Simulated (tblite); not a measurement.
# GFN1-xTB run of C2H6BBrS (SMILES CCB(S)Br)

What is the energy change on altering one bond length of C2H6BBrS at GFN1-xTB? 

The calculation is run with tblite 0.8.0.

35 further runs of the same task are left out: 35 set aside as unsound or not needed.

## Step 1: The structure to begin with

C2H6BBrS has 11 atoms, charge 0, and is taken as a singlet. As SMILES, `CCB(S)Br`. Geometry: relaxed at PBE0-D4/def2-TZVP. This is one conformer, not always the lowest.

Bond lengths: C1–C2 1.527 Å, C2–B3 1.563 Å, B3–S4 1.786 Å, B3–Br5 1.930 Å, C1–H6 1.092 Å, C1–H7 1.091 Å, C1–H8 1.092 Å, C2–H9 1.100 Å, C2–H10 1.095 Å, S4–H11 1.345 Å. Some angles: C1–C2–B3 116.1°, C2–B3–S4 125.3°, C2–B3–Br5 120.3°, S4–B3–Br5 114.3°, C1–C2–H9 109.1°, C1–C2–H10 110.3°, B3–C2–H9 105.4°, B3–C2–H10 110.0°, C2–C1–H6 111.0°, C2–C1–H7 111.2°.

## Step 2: Energy and gradient at GFN1-xTB

The input, job.py:

```python
import json
import numpy as np
from tblite.interface import Calculator

symbols = ["C", "C", "B", "S", "Br", "H", "H", "H", "H", "H", "H"]
numbers = np.array([6, 6, 5, 16, 35, 1, 1, 1, 1, 1, 1])
positions = np.array([  # bohr
    [-1.250243, 2.428676, 0.658947],
    [0.134171, -0.077290, 1.013460],
    [1.259880, -1.295596, -1.430145],
    [1.242495, -4.591279, -2.154288],
    [2.937390, 0.777244, -3.917402],
    [-1.899364, 3.176819, 2.469116],
    [-0.025700, 3.839923, -0.212972],
    [-2.902052, 2.203799, -0.558603],
    [1.754800, 0.215240, 2.282978],
    [-1.084892, -1.438460, 1.984023],
    [-0.043275, -5.346602, -0.095998],
])

calc = Calculator("GFN1-xTB", numbers, positions, charge=0, uhf=0)
calc.set("verbosity", 0)
calc.set("accuracy", 0.1)
calc.add("spin-polarization", 1.0)
sp = calc.singlepoint()

print(f"Total energy: {sp.get('energy') * 627.5095:.8f} kcal/mol")
eps = np.atleast_2d(sp.get("orbital-energies")) * 27.211386
occ = np.atleast_2d(sp.get("orbital-occupations"))
filled = occ.sum(axis=0) if eps.shape[0] == 1 else occ[0]
homo = np.nonzero(filled > 0.5)[0].max()
print("  MO   occupation   energy/eV")
for i in range(max(0, homo - 4), min(eps.shape[1], homo + 5)):
    print(f"{i + 1:4d} {filled[i]:10.4f} {eps[0, i]:12.4f}")
mu = sp.get("dipole") * 2.541746
print(f"Dipole moment: {np.linalg.norm(mu):.4f} D, components " + " ".join(f"{c:.4f}" for c in mu))
q = sp.get("charges")
g = sp.get("gradient")
print("atom     charge      dE/dx        dE/dy        dE/dz   (Eh/bohr)")
for i, s in enumerate(symbols):
    print(f"{s:<2}{i + 1:<3} {q[i]:9.4f} {g[i, 0]:12.7f} {g[i, 1]:12.7f} {g[i, 2]:12.7f}")
print(f"gradient norm {np.linalg.norm(g):.6f} Eh/bohr")
out = {k: np.asarray(sp.get(k)).tolist() for k in ("energy", "gradient", "charges", "dipole", "orbital-energies", "orbital-occupations")}
out.update(symbols=symbols, positions=(positions * 0.529177210903).tolist())
json.dump(out, open("results.json", "w"))
```

Run with:

```bash
$ python job.py
```

The log of the run:

```text
Total energy: -10368.71589779 kcal/mol
  MO   occupation   energy/eV
  11     1.0000     -12.5201
  12     1.0000     -12.3372
  13     1.0000     -12.1656
  14     1.0000     -11.3738
  15     1.0000     -11.2879
  16     0.0000      -6.6942
  17     0.0000      -4.7515
  18     0.0000      -4.3262
  19     0.0000      -3.4296
Dipole moment: 2.7328 D, components -1.2587 -0.6775 2.3291
atom     charge      dE/dx        dE/dy        dE/dz   (Eh/bohr)
C 1     -0.0715    0.0034402   -0.0044418    0.0010236
C 2     -0.1397   -0.0029875    0.0040827   -0.0082746
B 3      0.2590    0.0029300    0.0117816    0.0027504
S 4     -0.1930    0.0067999   -0.0017468   -0.0122975
Br5     -0.1250   -0.0066204   -0.0096125    0.0095676
H 6      0.0268   -0.0009335    0.0011369   -0.0001364
H 7      0.0267   -0.0014746    0.0011901   -0.0000436
H 8      0.0249   -0.0006707    0.0017162   -0.0002200
H 9      0.0408    0.0020047   -0.0022134   -0.0002097
H 10     0.0250    0.0023143   -0.0014699   -0.0002466
H 11     0.1258   -0.0048024   -0.0004230    0.0080868
gradient norm 0.028711 Eh/bohr
```

It took 0.37 s on 1 thread of Intel Xeon at 2.50GHz (Skylake/Cascade Lake), shared host.

## Step 3: The distorted shape at the same level

The input, xtb_job.py:

```python
import json
import numpy as np
from ase import Atom, Atoms
from tblite.ase import TBLite
from ase.units import Hartree
from ase.units import Debye

atoms = Atoms([
    Atom("C", (-0.750949, 1.381898, 0.542652)),
    Atom("C", (-0.018349, 0.055798, 0.730252)),
    Atom("B", (0.666700, -0.685600, -0.756800)),
    Atom("S", (0.657500, -2.429600, -1.140000)),
    Atom("Br", (1.554400, 0.411300, -2.073000)),
    Atom("H", (-1.094449, 1.777798, 1.500552)),
    Atom("H", (-0.102949, 2.128698, 0.081252)),
    Atom("H", (-1.625049, 1.262898, -0.101648)),
    Atom("H", (0.839251, 0.210598, 1.402052)),
    Atom("H", (-0.663449, -0.664502, 1.243852)),
    Atom("H", (-0.022900, -2.829300, -0.050800)),
])
start = atoms.get_positions()

atoms.calc = TBLite(method="GFN1-xTB", charge=0, accuracy=0.1, spin_polarization=1.0)
print(f"Potential energy: {atoms.get_potential_energy() / Hartree:.6f} Eh")
print(f"Dipole: {np.linalg.norm(atoms.get_dipole_moment()) / Debye:.4f} D")
for a, q in zip(atoms, atoms.get_charges()):
    print(f"{a.symbol}{a.index + 1} {q:+.4f}")
print("Forces (eV/angstrom):")
for a, F in zip(atoms, atoms.get_forces()):
    print(f"{a.symbol:<2} {F[0]:11.6f} {F[1]:11.6f} {F[2]:11.6f}")
json.dump(dict(energy=atoms.get_potential_energy(), forces=atoms.get_forces().tolist(), dipole=atoms.get_dipole_moment().tolist(), charges=atoms.get_charges().tolist(),
               symbols=atoms.get_chemical_symbols(), start=start.tolist(), final=atoms.positions.tolist()), open("results.json", "w"))
```

Run with:

```bash
$ python xtb_job.py
```

The log of the run:

```text
------------------------------------------------------------
  cycle        total energy    energy error   density error
------------------------------------------------------------
      1     -16.46040255181  -1.6595081E+01   3.5572165E-01
      2     -16.50505387275  -4.4651321E-02   2.1136211E-01
      3     -16.50115242284   3.9014499E-03   6.9068146E-02
      4     -16.50876993983  -7.6175170E-03   6.7577745E-03
      5     -16.50899170550  -2.2176567E-04   1.4253859E-03
      6     -16.50899975381  -8.0483094E-06   4.1662992E-04
      7     -16.50900027440  -5.2059434E-07   6.7857659E-05
      8     -16.50900028371  -9.3098684E-09   6.2496374E-05
      9     -16.50900030172  -1.8009356E-08   1.2110328E-05
     10     -16.50900030216  -4.3801407E-10   1.1208851E-06
------------------------------------------------------------

 total:                                   0.024 sec
Potential energy: -16.509000 Eh
Dipole: 2.3080 D
C1 -0.0711
C2 -0.1426
B3 +0.2516
S4 -0.1789
Br5 -0.1143
H6 +0.0279
H7 +0.0251
H8 +0.0222
H9 +0.0290
H10 +0.0202
H11 +0.1310
Forces (eV/angstrom):
C    -0.027926   -0.030382   -0.293507
C     1.215496   -1.162088   -1.733648
B    -1.217070    0.562985    2.220376
S    -0.452168    0.377801    0.862846
Br    0.164431    0.451653   -0.202977
H     0.066311   -0.090158    0.029396
H     0.075956   -0.034871   -0.001202
H     0.013189   -0.068272    0.009700
H    -0.052379    0.018327   -0.211239
H    -0.042170   -0.029298   -0.247819
H     0.256329    0.004304   -0.431926
```

Run time: 0.42 s. Hardware: 1 thread of Intel Xeon at 2.50GHz (Skylake/Cascade Lake), shared host.

## Step 4: Outcome

At GFN1-xTB:

| quantity | value |
| --- | --- |
| first shape: total energy | -16.52360 Eh |
| first shape: dipole moment | 2.73 D |
| first shape: HOMO energy | -11.29 eV |
| first shape: LUMO energy | -6.69 eV |
| first shape: HOMO–LUMO gap | 4.59 eV |
| first shape: largest force on an atom | 0.776 eV/Å |
| distorted shape: total energy | -16.50900 Eh |
| distorted shape: dipole moment | 2.31 D |
| distorted shape: largest force on an atom | 2.594 eV/Å |
| energy change with the C2–B3 bond stretched from 1.563 to 1.797 Å | 0.397 eV |

With the C2–B3 bond stretched from 1.563 to 1.797 Å the energy rises by 0.40 eV (9.2 kcal/mol). The first shape isn't relaxed at this level, so the change isn't measured from a minimum. The largest force (first shape) is 0.78 eV/Å: the shape isn't a stationary point for this species at this level.
